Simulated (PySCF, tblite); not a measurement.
**C₉H₁₄Si: geometry, infrared bands and NMR shifts**

Aim: predict the infrared bands and NMR shifts of C₉H₁₄Si (`C=C(C#C[SiH2]C)C1CCC1`).

The runs use tblite 0.8.0 and PySCF 2.14.0, with density-fitted response routines of our own; the level of theory stands in each step. All values are computed, except where a source is named. Atoms count from 0, in the outputs and in this text.

**1. Starting geometry**

24 atoms, charge 0, multiplicity 1; geometry from: force field or distance geometry start.

Bonds of the start (Å): C0–C1 1.31, C1–C2 1.45, C2–C3 1.20, C3–Si4 1.84, Si4–C5 1.86, C1–C6 1.48, C6–C7 1.52, C7–C8 1.52, C8–C9 1.50, C9–C6 1.52, C0–H10 1.11, C0–H11 1.08, Si4–H12 1.47, Si4–H13 1.47, C5–H14 1.09, C5–H15 1.13, C5–H16 1.12, C6–H17 1.11, C7–H18 1.11, C7–H19 1.12, C8–H20 1.12, C8–H21 1.11, C9–H22 1.10, C9–H23 1.11.

**2. Relaxing the molecule with GFN2-xTB**

What the job is given:

```
{"job": {"kind": "relax", "xc": "GFN2-xTB", "basis": "xTB"}, "charge": 0, "multiplicity": 1}
C     -1.647000     2.688200    -0.260300
C     -1.156600     1.474700    -0.150700
C      0.240600     1.162600    -0.390700
C      1.393600     0.908100    -0.596900
Si     3.160400     0.476600    -0.850200
C      3.395200    -1.224400    -0.126800
C     -2.016700     0.340000     0.264900
C     -1.395600    -0.600800     1.282200
C     -1.475100    -1.693100     0.234900
C     -2.070100    -0.762700    -0.778200
H     -2.727100     2.776400    -0.037600
H     -1.070600     3.548100    -0.553200
H      3.429600     0.476400    -2.292500
H      4.053400     1.485700    -0.264300
H      3.053600    -2.020700    -0.790300
H      2.852700    -1.353900     0.852900
H      4.472100    -1.376800     0.141000
H     -3.018300     0.712200     0.561600
H     -2.075600    -0.712000     2.154800
H     -0.358600    -0.275800     1.532600
H     -0.444300    -2.003200    -0.060000
H     -2.070800    -2.582400     0.512100
H     -3.107100    -0.953700    -1.074500
H     -1.429500    -0.469700    -1.636300
```

Run with:

```sh
OMP_NUM_THREADS=1 python probes_run.py task.json out
```

This one command runs all jobs of the session in turn.

Standard output:

```text
step      E/eV     max force
  0    -762.41876    2.391
  1    -762.57181    3.306
  2    -762.62327    2.572
  3    -762.69223    0.832
  4    -762.72372    0.393
  5    -762.76576    0.620
  6    -762.78838    0.295
  7    -762.80240    0.262
  8    -762.81456    0.294
  9    -762.82190    0.220
 10    -762.82727    0.161
 11    -762.83191    0.153
 12    -762.83596    0.151
 13    -762.83883    0.111
 14    -762.84065    0.081
 15    -762.84197    0.075
 16    -762.84316    0.091
 17    -762.84418    0.081
 18    -762.84488    0.050
 19    -762.84533    0.051
 20    -762.84570    0.053
 21    -762.84609    0.042
 22    -762.84646    0.040
 23    -762.84676    0.032
 24    -762.84700    0.038
 25    -762.84726    0.038
 26    -762.84756    0.036
 27    -762.84788    0.043
 28    -762.84822    0.045
 29    -762.84858    0.046
 30    -762.84893    0.052
 31    -762.84922    0.035
 32    -762.84941    0.028
 33    -762.84956    0.030
 34    -762.84972    0.032
 35    -762.84989    0.032
 36    -762.85008    0.027
 37    -762.85026    0.029
 38    -762.85045    0.031
 39    -762.85066    0.029
 40    -762.85088    0.031
 41    -762.85110    0.032
 42    -762.85136    0.037
 43    -762.85172    0.045
 44    -762.85220    0.057
 45    -762.85280    0.056
 46    -762.85343    0.061
 47    -762.85399    0.051
 48    -762.85449    0.044
 49    -762.85500    0.048
 50    -762.85537    0.051
 51    -762.85533    0.082
 52    -762.85584    0.044
 53    -762.85601    0.025
 54    -762.85624    0.028
 55    -762.85635    0.022
 56    -762.85643    0.018
 57    -762.85649    0.016
 58    -762.85655    0.017
 59    -762.85662    0.022
 60    -762.85669    0.019
 61    -762.85677    0.020
 62    -762.85686    0.026
 63    -762.85696    0.024
 64    -762.85710    0.030
 65    -762.85727    0.036
 66    -762.85750    0.041
 67    -762.85777    0.039
 68    -762.85804    0.040
 69    -762.85820    0.045
 70    -762.85843    0.040
 71    -762.85861    0.034
 72    -762.85893    0.023
 73    -762.85901    0.019
 74    -762.85911    0.013
 75    -762.85916    0.014
 76    -762.85921    0.014
 77    -762.85925    0.013
 78    -762.85928    0.013
 79    -762.85931    0.012
 80    -762.85935    0.012
 81    -762.85940    0.015
 82    -762.85945    0.012
 83    -762.85948    0.011
 84    -762.85950    0.010
 85    -762.85952    0.011
 86    -762.85955    0.009
```

Relaxation path: (not every step is listed)

```tsv
step	energy from step 0 (eV)	largest force (eV/Å)
0	0.0000	2.3912
1	-0.1531	3.3056
2	-0.2045	2.5721
3	-0.2735	0.8324
4	-0.3050	0.3932
5	-0.3470	0.6203
6	-0.3696	0.2953
7	-0.3836	0.2623
8	-0.3958	0.2945
15	-0.4232	0.0751
22	-0.4277	0.0404
29	-0.4298	0.0461
36	-0.4313	0.0269
43	-0.4330	0.0452
50	-0.4366	0.0512
57	-0.4377	0.0161
64	-0.4383	0.0296
71	-0.4398	0.0345
78	-0.4405	0.0126
81	-0.4406	0.0154
82	-0.4407	0.0118
83	-0.4407	0.0107
84	-0.4407	0.0104
85	-0.4408	0.0110
86	-0.4408	0.0095
```

Distances of close pairs at the start and the end, largest changes first:

```tsv
bond	before (Å)	after (Å)	change (Å)
C5–H15	1.127	1.087	-0.041
C8–C9	1.499	1.535	+0.037
Si4–C5	1.863	1.900	+0.036
C1–C2	1.452	1.417	-0.035
C5–H16	1.120	1.086	-0.034
C0–H10	1.106	1.077	-0.029
C8–H20	1.116	1.088	-0.028
C6–C9	1.519	1.546	+0.027
```

The end geometry stands in the next job.

**3. Harmonic vibrations with GFN2-xTB**

What the job is given:

```
{"job": {"kind": "ir", "xc": "GFN2-xTB", "basis": "xTB"}, "charge": 0, "multiplicity": 1}
C     -1.642308     2.774265    -0.239781
C     -1.175309     1.530165    -0.140672
C      0.190695     1.242674    -0.381456
C      1.351356     0.960955    -0.574972
Si     3.116961     0.499390    -0.851325
C      3.370329    -1.237809    -0.125801
C     -2.032890     0.353544     0.215908
C     -1.443817    -0.589200     1.288767
C     -1.385604    -1.731893     0.264818
C     -1.992069    -0.809284    -0.801988
H     -2.679285     3.002475    -0.059147
H     -1.001552     3.598365    -0.503872
H      3.381347     0.497863    -2.296416
H      3.977383     1.472213    -0.165424
H      2.709679    -1.961725    -0.595213
H      3.167451    -1.253187     0.941767
H      4.390477    -1.581660    -0.272393
H     -3.043093     0.698961     0.442761
H     -2.108238    -0.769050     2.131555
H     -0.471598    -0.276059     1.664534
H     -0.376524    -2.066931     0.035772
H     -1.996504    -2.597106     0.514646
H     -2.973439    -1.113714    -1.160291
H     -1.345184    -0.623489    -1.657290
```

Standard output:

```text
mode    cm-1     km/mol
  1     -37.9      0.01
  2      -6.5      0.07
  3      41.5      0.06
  4      46.3      0.06
  5      92.8      0.49
  6     118.9      0.06
  7     130.7      0.84
  8     199.5      0.40
  9     233.4      4.08
 10     285.9      8.62
 11     302.7      1.10
 12     357.7      2.93
 13     462.5     79.34
 14     514.3     11.24
 15     547.3      0.76
 16     561.0     10.37
 17     613.7      0.45
 18     675.3    208.01
 19     703.8      0.64
 20     733.3     14.30
 21     756.4     67.37
 22     776.7     34.83
 23     781.9    211.82
 24     814.4      0.24
 25     832.2     80.62
 26     833.2    191.53
 27     858.8     95.47
 28     881.2     23.60
 29     982.7     29.87
 30     998.7      0.11
 31    1028.9      2.00
 32    1049.1      0.01
 33    1063.8     17.00
 34    1076.5      0.15
 35    1108.1      1.36
 36    1189.6      0.98
 37    1191.5      0.15
 38    1225.6      0.14
 39    1251.5      0.07
 40    1258.5      2.83
 41    1263.4      0.01
 42    1291.2     15.73
 43    1301.3      4.46
 44    1376.2      6.08
 45    1409.8      1.39
 46    1465.8      0.25
 47    1467.6      0.42
 48    1488.5      0.75
 49    1494.2      0.07
 50    1495.4      0.07
 51    1663.2      9.88
 52    2201.8    482.58
 53    2217.9    260.46
 54    2277.2     80.83
 55    2964.1     30.97
 56    2995.8     10.30
 57    3004.9      2.98
 58    3013.2      8.88
 59    3016.0     73.89
 60    3018.3     94.96
 61    3024.0     78.44
 62    3032.5     43.36
 63    3033.8     45.62
 64    3038.7      5.38
 65    3102.9     19.70
 66    3130.6     42.85
```

Which atoms move in the most intense modes:

```tsv
cm⁻¹	km/mol	atoms
675	208.0	H12 38 %, H13 37 %, H16 11 %
782	211.8	H13 40 %, H12 39 %, Si4 10 %
833	191.5	H16 32 %, H15 13 %, C5 13 %
859	95.5	C7 13 %, C9 12 %
2202	482.6	H12 56 %, H13 39 %
2218	260.5	H13 57 %, H12 40 %
2277	80.8	C2 52 %, C3 47 %
3018	95.0	H21 50 %, H18 21 %, H22 18 %
```

**4. NMR shieldings: PBE0/pcSseg-1**

The job, as its differences from that of step 3:

```diff
@@ -1,2 +1,2 @@
-{"job": {"kind": "ir", "xc": "GFN2-xTB", "basis": "xTB"}, "charge": 0, "multiplicity": 1}
+{"job": {"kind": "nmr", "xc": "PBE0", "basis": "pcSseg-1"}, "charge": 0, "multiplicity": 1}
 C     -1.642308     2.774265    -0.239781
```

Level: GIAO PBE0/pcSseg-1 NMR shielding, non-relativistic, gas phase.

Standard output:

```text
coarse grid: 20080 points
cycle   1  E = -640.0395616383  dE =  1.163e+00  |g| = 5.260e-01  |ddm| = 4.636e+00
cycle   2  E = -640.0314637962  dE =  8.098e-03  |g| = 5.591e-01  |ddm| = 1.123e+00
cycle   3  E = -640.1112071244  dE = -7.974e-02  |g| = 9.172e-02  |ddm| = 6.018e-01
cycle   4  E = -640.1124167680  dE = -1.210e-03  |g| = 6.067e-02  |ddm| = 1.337e-01
cycle   5  E = -640.1133277339  dE = -9.110e-04  |g| = 1.682e-02  |ddm| = 5.634e-02
cycle   6  E = -640.1133888771  dE = -6.114e-05  |g| = 4.932e-03  |ddm| = 1.900e-02
cycle   7  E = -640.1133946947  dE = -5.818e-06  |g| = 1.540e-03  |ddm| = 5.394e-03
final grid: 188008 points
cycle   8  E = -640.1769971588  dE = -5.745e-05  |g| = 9.345e-03  |ddm| = 8.260e-02
cycle   9  E = -640.1769887142  dE =  8.445e-06  |g| = 1.105e-02  |ddm| = 1.891e-02
cycle  10  E = -640.1770196064  dE = -3.089e-05  |g| = 1.082e-03  |ddm| = 9.851e-03
cycle  11  E = -640.1770198648  dE = -2.584e-07  |g| = 5.186e-04  |ddm| = 1.568e-03
cycle  12  E = -640.1770199274  dE = -6.266e-08  |g| = 1.805e-04  |ddm| = 5.574e-04
cycle  13  E = -640.1770199349  dE = -7.497e-09  |g| = 6.491e-05  |ddm| = 2.259e-04
cycle  14  E = -640.1770199359  dE = -9.454e-10  |g| = 2.168e-05  |ddm| = 7.524e-05
converged SCF energy = -640.1770199359

GIAO shielding tensors (ppm)
atom      isotropic    diamagn.    paramagn.     s11        s22        s33       span
  0 C       57.657     247.863    -190.206    -55.076     77.164    150.884    205.960
  1 C       42.190     258.304    -216.114    -72.854     54.846    144.579    217.433
  2 C       71.990     259.994    -188.005    -29.762    -22.502    268.232    297.994
  3 C       89.188     263.777    -174.590     11.837     29.926    225.800    213.963
  4 Si     418.723     883.238    -464.516    396.426    409.899    449.843     53.417
  5 C      190.883     253.858     -62.975    185.447    189.773    197.430     11.983
  6 C      144.644     254.002    -109.358    132.239    146.297    155.397     23.158
  7 C      161.242     249.240     -87.997    148.097    153.208    182.422     34.325
  8 C      169.767     248.958     -79.191    162.944    164.180    182.178     19.234
  9 C      160.436     251.010     -90.574    146.031    152.509    182.770     36.739
 10 H       26.126      29.920      -3.794     22.786     24.864     30.728      7.942
 11 H       26.086      30.416      -4.330     22.533     24.374     31.350      8.817
 12 H       27.088      29.089      -2.001     23.517     25.458     32.288      8.771
 13 H       27.106      28.864      -1.759     23.440     25.458     32.419      8.979
 14 H       31.235      33.288      -2.054     26.837     29.453     37.413     10.576
 15 H       31.217      32.707      -1.490     27.176     29.142     37.334     10.158
 16 H       31.590      26.600       4.990     26.965     27.917     39.887     12.922
 17 H       28.785      34.804      -6.019     24.653     28.594     33.110      8.456
 18 H       29.373      31.343      -1.970     26.357     26.688     35.074      8.718
 19 H       29.337      32.305      -2.968     25.904     29.320     32.788      6.883
 20 H       29.597      32.387      -2.790     25.385     28.719     34.688      9.303
 21 H       29.751      30.159      -0.408     26.270     26.988     35.996      9.726
 22 H       29.345      31.079      -1.735     26.173     26.810     35.051      8.878
 23 H       29.503      31.692      -2.189     26.302     29.091     33.116      6.814
```

It took 3 min on 1 thread of Intel Xeon at 2.50GHz, shared host; peak memory 1.2 GiB.

Shifts follow as δ = σ(reference) − σ, with reference shieldings (ppm) from runs at the same level and on the same kind of geometry: 1H TMS 31.72, 13C TMS 186.9, 29Si TMS 349.2. The references are single molecules in the gas phase. Atoms listed in one row are averaged.

```tsv
atoms	environment	σ (ppm)	δ (ppm)	δ scaled to CDCl3
C1	fully substituted alkene carbon	42.2	144.7	139.3
C0	terminal =CH2 carbon	57.7	129.3	124.3
C2	alkyne carbon	72.0	114.9	110.3
C3	alkyne carbon	89.2	97.7	93.5
C6	allylic sp3 CH	144.6	42.3	39.4
C7, C9	sp3 CH2 in a ring	160.8	26.1	23.5
C8	sp3 CH2 in a ring	169.8	17.2	14.8
C5	methyl carbon bonded to Si	190.9	-4.0	-5.8
H11	hydrogen on a terminal =CH2 carbon	26.09	5.63	5.41
H10	hydrogen on a terminal =CH2 carbon	26.13	5.59	5.38
H12, H13	hydrogen on a silicon bonded to 2 C	27.10	4.62	–
H17	hydrogen on an allylic sp3 CH	28.79	2.93	2.87
H18, H22	hydrogen on an sp3 CH2 in a ring	29.36	2.36	2.33
H19, H23	hydrogen on an sp3 CH2 in a ring	29.42	2.30	2.27
H20	hydrogen on an sp3 CH2 in a ring	29.60	2.12	2.10
H21	hydrogen on an sp3 CH2 in a ring	29.75	1.97	1.96
H14, H15, H16	hydrogen on a methyl carbon bonded to Si	31.35	0.37	0.45
Si4	silicon bonded to 2 C, 2 H	418.7	-69.6	–
```

The scaled column applies a straight-line fit of computed shieldings to shifts measured in CDCl3 (root-mean-square error 0.16 ppm for H, 1.9 ppm for C).

The run also stored atomic charges by several schemes (e):

```tsv
atoms	Mulliken	IAO	Hirshfeld	ESP fit
C0	-0.01	-0.30	-0.09	-0.36
C1	-0.37	0.00	0.02	-0.29
C2	0.32	-0.01	-0.02	0.26
C3	-0.50	-0.36	-0.16	-0.50
Si4	0.65	0.79	0.36	0.76
C5	-0.63	-0.71	-0.21	-0.56
C6	-0.29	-0.11	-0.02	0.41
C7, C9	-0.13	-0.27	-0.07	-0.26
C8	-0.22	-0.27	-0.07	0.03
```

Mayer bond orders: C0–C1 1.96, C1–C2 1.02, C2–C3 2.31, C3–Si4 1.01, Si4–C5 0.95, C1–C6 0.99, C6–C7 1.01, C7–C8 1.05, C8–C9 1.05, C9–C6 1.00.

Ring of atoms C6, C7, C8, C9: NICS(0) 1.9, NICS(1) 0.5, NICS(1)zz 2.2 ppm (means of both faces).

**5. Results**

```
                                                               quantity                                                     value
                              strongest single infrared mode (GFN2-xTB)                                     2202 cm⁻¹, 483 km/mol
                                           zero-point energy (GFN2-xTB)                                            122.0 kcal/mol
13C shifts against TMS (PBE0/pcSseg-1, means over atoms taken as alike)     144.7, 129.3, 114.9, 97.7, 42.3, 26.1, 17.2, -4.0 ppm
 1H shifts against TMS (PBE0/pcSseg-1, means over atoms taken as alike)  5.63, 5.59, 4.62, 2.93, 2.36, 2.30, 2.12, 1.97, 0.37 ppm
                                29Si shifts against TMS (PBE0/pcSseg-1)                                                 -69.6 ppm
```

In words: The optimisation took 86 steps and gained 0.441 eV; among the close pairs (by a distance rule), C5–H15 changed most, from 1.127 to 1.087 Å. The lowest mode is imaginary (38i cm⁻¹), so the xTB geometry is not a minimum. The strongest single mode, at 2202 cm⁻¹, moves mainly H12 and H13. Unscaled tight-binding wavenumbers are off by several per cent, some by more. Its intensities can rank the bands wrongly. C1 (fully substituted alkene carbon) lies farthest downfield among carbon, at 144.7 ppm; an sp2 carbon of a C=C bond. At PBE0/pcSseg-1: The widest tensor belongs to C2: span 298 ppm, with a paramagnetic part of -188 ppm.
